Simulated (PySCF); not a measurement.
**n-propyl acrylate (C₆H₁₀O₂): a tour of settings**

Aim: see how n-propyl acrylate (C₆H₁₀O₂) (`C=CC(=O)OCCC`) answers to the choice of functional, basis, grid and SCF options, and what happens with inputs that are wrong on purpose.

Computed with PySCF 2.14.0, with density-fitted response routines of our own, on a single molecule in the gas phase. Atoms are numbered from 0 throughout.

## (1) The starting structure

18 atoms, charge 0, multiplicity 1; geometry from: GFN2-xTB.

Bonds of the start (Å): C0–C1 1.32, C1–C2 1.48, C2–O3 1.21, C2–O4 1.34, O4–C5 1.43, C5–C6 1.53, C6–C7 1.52, C0–H8 1.08, C0–H9 1.08, C1–H10 1.08, C5–H11 1.09, C5–H12 1.10, C6–H13 1.09, C6–H14 1.09, C7–H15 1.09, C7–H16 1.09, C7–H17 1.09.

## (2) Shielding tensors: PBE0/pcSseg-1

The job: settings as JSON, then the geometry in Å.

```
{"job": {"kind": "nmr", "xc": "PBE0", "basis": "pcSseg-1"}, "charge": 0, "multiplicity": 1}
C      3.308702     0.929838    -0.640148
C      2.389071     0.180721    -0.051055
C      1.126036    -0.164284    -0.742000
O      0.829117     0.183063    -1.858145
O      0.358943    -0.930854     0.044597
C     -0.915945    -1.332860    -0.450843
C     -2.039643    -0.581683     0.260733
C     -2.023938     0.907673    -0.060742
H      3.144522     1.300347    -1.638871
H      4.234847     1.192311    -0.158548
H      2.499880    -0.217412     0.945845
H     -0.991744    -2.407051    -0.259618
H     -0.951050    -1.143878    -1.529008
H     -2.987436    -1.020999    -0.054748
H     -1.934592    -0.729528     1.337284
H     -2.840003     1.413922     0.449026
H     -2.127854     1.068229    -1.131448
H     -1.087674     1.358763     0.261273
```

Method: GIAO PBE0/pcSseg-1 NMR shielding, non-relativistic, gas phase.

Run with:

```bash
$ OMP_NUM_THREADS=1 python probes_run.py task.json out
```

This one command runs all jobs of the session in turn.

What it wrote:

```text
coarse grid: 14888 points
cycle   1  E = -384.3867143938  dE =  1.111e+00  |g| = 8.957e-01  |ddm| = 3.663e+00
cycle   2  E = -384.0675743681  dE =  3.191e-01  |g| = 1.588e+00  |ddm| = 1.857e+00
cycle   3  E = -384.5245180894  dE = -4.569e-01  |g| = 2.970e-01  |ddm| = 1.398e+00
cycle   4  E = -384.5408367914  dE = -1.632e-02  |g| = 8.425e-02  |ddm| = 2.473e-01
cycle   5  E = -384.5419122566  dE = -1.075e-03  |g| = 2.689e-02  |ddm| = 5.770e-02
cycle   6  E = -384.5420703191  dE = -1.581e-04  |g| = 5.061e-03  |ddm| = 2.172e-02
cycle   7  E = -384.5420756599  dE = -5.341e-06  |g| = 1.328e-03  |ddm| = 4.681e-03
final grid: 143384 points
cycle   8  E = -384.6114589837  dE = -2.864e-05  |g| = 1.410e-02  |ddm| = 2.736e-02
cycle   9  E = -384.6114114157  dE =  4.757e-05  |g| = 2.137e-02  |ddm| = 2.392e-02
cycle  10  E = -384.6114971173  dE = -8.570e-05  |g| = 2.688e-03  |ddm| = 1.541e-02
cycle  11  E = -384.6114984299  dE = -1.313e-06  |g| = 5.177e-04  |ddm| = 1.927e-03
cycle  12  E = -384.6114984743  dE = -4.439e-08  |g| = 1.839e-04  |ddm| = 4.732e-04
cycle  13  E = -384.6114984812  dE = -6.921e-09  |g| = 3.227e-05  |ddm| = 1.459e-04
cycle  14  E = -384.6114984814  dE = -2.144e-10  |g| = 1.144e-05  |ddm| = 3.106e-05
converged SCF energy = -384.6114984814

GIAO shielding tensors (ppm)
atom      isotropic    diamagn.    paramagn.     s11        s22        s33       span
  0 C       45.860     252.179    -206.320    -79.783     42.923    174.439    254.222
  1 C       49.994     255.506    -205.512    -62.135     69.350    142.769    204.904
  2 C       14.302     250.686    -236.384    -83.174     54.957     71.122    154.297
  3 O      -55.153     403.751    -458.904   -309.944   -202.979    347.463    657.407
  4 O      120.631     403.965    -283.334    -40.842    179.472    223.263    264.105
  5 C      121.544     246.469    -124.925     82.919    127.408    154.305     71.386
  6 C      158.295     248.487     -90.193    148.684    156.286    169.914     21.229
  7 C      173.671     249.333     -75.662    160.001    175.949    185.065     25.064
  8 H       24.700      30.324      -5.624     21.196     23.998     28.907      7.711
  9 H       25.451      27.142      -1.691     22.599     25.265     28.490      5.891
 10 H       25.374      31.930      -6.557     23.150     23.512     29.459      6.309
 11 H       27.860      29.958      -2.098     22.391     27.572     33.618     11.227
 12 H       26.244      31.807      -5.563     22.535     27.374     28.823      6.287
 13 H       30.274      29.527       0.746     25.708     28.335     36.778     11.069
 14 H       29.969      31.395      -1.426     25.883     28.364     35.660      9.776
 15 H       30.695      29.253       1.442     25.965     27.838     38.281     12.316
 16 H       30.784      31.272      -0.489     26.745     28.928     36.678      9.934
 17 H       30.731      33.641      -2.910     26.074     31.090     35.030      8.955
```

It took 28 s on 1 thread of Intel Xeon Platinum 8375C at 2.90GHz, shared host; peak memory 0.83 GiB.

Shifts follow as δ = σ(reference) − σ, with reference shieldings (ppm) from runs at the same level and on the same kind of geometry: 1H TMS 31.72, 13C TMS 186.9, 17O H2O 336.1. The references are single molecules in the gas phase, so shifts against H2O, NH3, PH3, H3PO4 or CFCl3 are not on the usual liquid scales and can be off by tens of ppm. Atoms listed in one row are averaged.

```csv
atoms,environment,σ (ppm),δ (ppm),δ scaled to CDCl3
C2,ester carbonyl carbon,14.3,172.6,166.6
C0,β carbon of a C=C–C=O unit,45.9,141.1,135.8
C1,α carbon of a C=C–C=O unit,50.0,136.9,131.7
C5,sp3 CH2 bonded to O,121.5,65.4,61.9
C6,sp3 CH2,158.3,28.6,26.0
C7,methyl carbon,173.7,13.3,11.0
H8,hydrogen on a β carbon of a C=C–C=O unit,24.70,7.02,6.72
H10,hydrogen on an α carbon of a C=C–C=O unit,25.37,6.34,6.09
H9,hydrogen on a β carbon of a C=C–C=O unit,25.45,6.27,6.01
"H11, H12",hydrogen on an sp3 CH2 bonded to O,27.05,4.66,4.50
"H13, H14",hydrogen on an sp3 CH2,30.12,1.60,1.61
"H15, H16, H17",hydrogen on a methyl carbon,30.74,0.98,1.03
O3,ester carbonyl oxygen,-55.2,391.2,–
O4,ester alkoxy oxygen,120.6,215.4,–
```

The scaled column applies a straight-line fit of computed shieldings to shifts measured in CDCl3 (root-mean-square error 0.16 ppm for H, 1.9 ppm for C).

Charges from the same density, by scheme (e):

| atoms | Mulliken | IAO | Hirshfeld | ESP fit |
| --- | --- | --- | --- | --- |
| C0 | -0.07 | -0.25 | -0.06 | -0.28 |
| C1 | -0.27 | -0.20 | -0.06 | -0.31 |
| C2 | 0.53 | 0.51 | 0.21 | 0.76 |
| O3 | -0.42 | -0.48 | -0.25 | -0.53 |
| O4 | -0.48 | -0.34 | -0.09 | -0.41 |
| C5 | 0.04 | -0.07 | 0.01 | 0.05 |
| C6 | -0.28 | -0.26 | -0.07 | 0.10 |
| C7 | -0.29 | -0.42 | -0.12 | -0.23 |

Mayer bond orders: C0–C1 1.93, C1–C2 0.98, C2–O3 1.94, C2–O4 1.07, O4–C5 0.84, C5–C6 1.05, C6–C7 1.05.

## (3) Excited states and response: PBE0/def2-SVPD

Settings changed since step 2:

```diff
@@ -1,2 +1,2 @@
-{"job": {"kind": "nmr", "xc": "PBE0", "basis": "pcSseg-1"}, "charge": 0, "multiplicity": 1}
+{"job": {"kind": "uv", "xc": "PBE0", "basis": "def2-SVPD", "nstates": 6, "ntriplets": 2}, "charge": 0, "multiplicity": 1}
 C      3.308702     0.929838    -0.640148
```

Level: TDDFT PBE0/def2-SVPD, vertical, gas phase, core orbitals frozen in the response.

What it wrote:

```text
coarse grid: 14888 points
cycle   1  E = -384.1758359027  dE =  1.041e+00  |g| = 8.591e-01  |ddm| = 6.457e+00
cycle   2  E = -383.8532801071  dE =  3.226e-01  |g| = 1.559e+00  |ddm| = 4.102e+00
cycle   3  E = -384.3100452494  dE = -4.568e-01  |g| = 2.783e-01  |ddm| = 3.224e+00
cycle   4  E = -384.3248388240  dE = -1.479e-02  |g| = 8.182e-02  |ddm| = 4.014e-01
cycle   5  E = -384.3259158131  dE = -1.077e-03  |g| = 2.699e-02  |ddm| = 1.131e-01
cycle   6  E = -384.3260824378  dE = -1.666e-04  |g| = 4.533e-03  |ddm| = 4.667e-02
cycle   7  E = -384.3260869398  dE = -4.502e-06  |g| = 1.259e-03  |ddm| = 1.046e-02
final grid: 143384 points
cycle   8  E = -384.3940844253  dE = -3.530e-05  |g| = 1.303e-02  |ddm| = 1.577e-01
cycle   9  E = -384.3940405678  dE =  4.386e-05  |g| = 1.988e-02  |ddm| = 4.717e-02
cycle  10  E = -384.3941191602  dE = -7.859e-05  |g| = 2.424e-03  |ddm| = 2.880e-02
cycle  11  E = -384.3941202831  dE = -1.123e-06  |g| = 5.113e-04  |ddm| = 3.542e-03
cycle  12  E = -384.3941203284  dE = -4.529e-08  |g| = 1.867e-04  |ddm| = 8.593e-04
cycle  13  E = -384.3941203358  dE = -7.380e-09  |g| = 3.465e-05  |ddm| = 2.934e-04
cycle  14  E = -384.3941203361  dE = -2.576e-10  |g| = 1.320e-05  |ddm| = 8.110e-05
converged SCF energy = -384.3941203361

Static polarisability (au): isotropic 80.807, principal 65.304 71.817 105.298

Singlet excitations
state   eV       nm        f      main configurations
  1   4.9114    252.4   0.00010   H->L 0.97
  2   6.2912    197.1   0.01829   H-2->L 0.80, H-1->L 0.18
  3   6.4865    191.1   0.46139   H-1->L 0.78, H-2->L 0.18
  4   6.9363    178.7   0.00122   H-3->L 0.85, H-5->L 0.08
  5   7.4659    166.1   0.00121   H-7->L 0.36, H-5->L 0.32, H-6->L 0.14
  6   7.6523    162.0   0.00370   H-4->L 0.91

Triplet excitations (Tamm-Dancoff, eV): 3.8734 4.5216
```

It took 42 s on 1 thread of Intel Xeon Platinum 8375C at 2.90GHz, shared host; peak memory 0.94 GiB.

The orbitals next to the gap, with their largest atomic shares:

```
orbital     eV                      atoms
 HOMO−3  -9.49  C6 19 %, C5 17 %, O4 15 %
 HOMO−2  -8.60  O4 37 %, O3 19 %, C5 12 %
 HOMO−1  -8.32  C1 36 %, C0 35 %, O3 13 %
   HOMO  -8.13    O3 66 %, O4 9 %, C2 8 %
   LUMO  -1.40  C0 30 %, C1 21 %, C2 17 %
 LUMO+1   0.76  C7 12 %, C6 12 %, C5 10 %
 LUMO+2   1.24  C0 26 %, H9 14 %, C1 10 %
```

With each of the 6 states as a Gaussian band of 0.4 eV half-width at 1/e, the curve within the window shown has maxima at 191 nm (ε 19,000) L/(mol cm). Beyond the last state computed it falls off for lack of states. The curve at chosen wavelengths:

(nm, ε (L/mol/cm)): (156, 97), (161, 184), (166, 222), (172, 807), (177, 3508), (182, 9673), (187, 16710), (193, 18943), (198, 14476), (203, 8318), (208, 3756), (214, 1110), (219, 335), (224, 88), (229, 22), (235, 5), (240, 3), (245, 4), (250, 4), (256, 4), (261, 3), (266, 3), (271, 2), (277, 1), (282, 1), (287, 0)

Ground-state properties from the same run:

| property | computed |
| --- | --- |
| dipole moment (D) | 1.67 |
| polarisability (Å³) | 11.97 |
| HOMO–LUMO gap (eV) | 6.73 |
| −ε(HOMO) (eV) | 8.13 |

## (4) TDDFT and polarisability: B3LPY/def2-SVPD

Settings changed since step 3:

```diff
@@ -1,2 +1,2 @@
-{"job": {"kind": "uv", "xc": "PBE0", "basis": "def2-SVPD", "nstates": 6, "ntriplets": 2}, "charge": 0, "multiplicity": 1}
+{"job": {"kind": "uv", "xc": "B3LPY", "basis": "def2-SVPD", "nstates": 6, "ntriplets": 0, "tda": true, "max_iter": 2, "scf": {"diis": false, "max_cycle": 72}}, "charge": 0, "multiplicity": 1}
 C      3.308702     0.929838    -0.640148
```

With the program's defaults for keys left out, this is: B3LPY/def2-SVPD.

What it wrote:

```text
KeyError: "LibXCFunctional: name 'B3LPY' not found."
```

It took 0.25 s on 1 thread of Intel Xeon Platinum 8375C at 2.90GHz, shared host.

**What went wrong.** No functional is called B3LPY: the name is misspelt. The remedy is to type the name correctly.

[end of part 1 of 2]
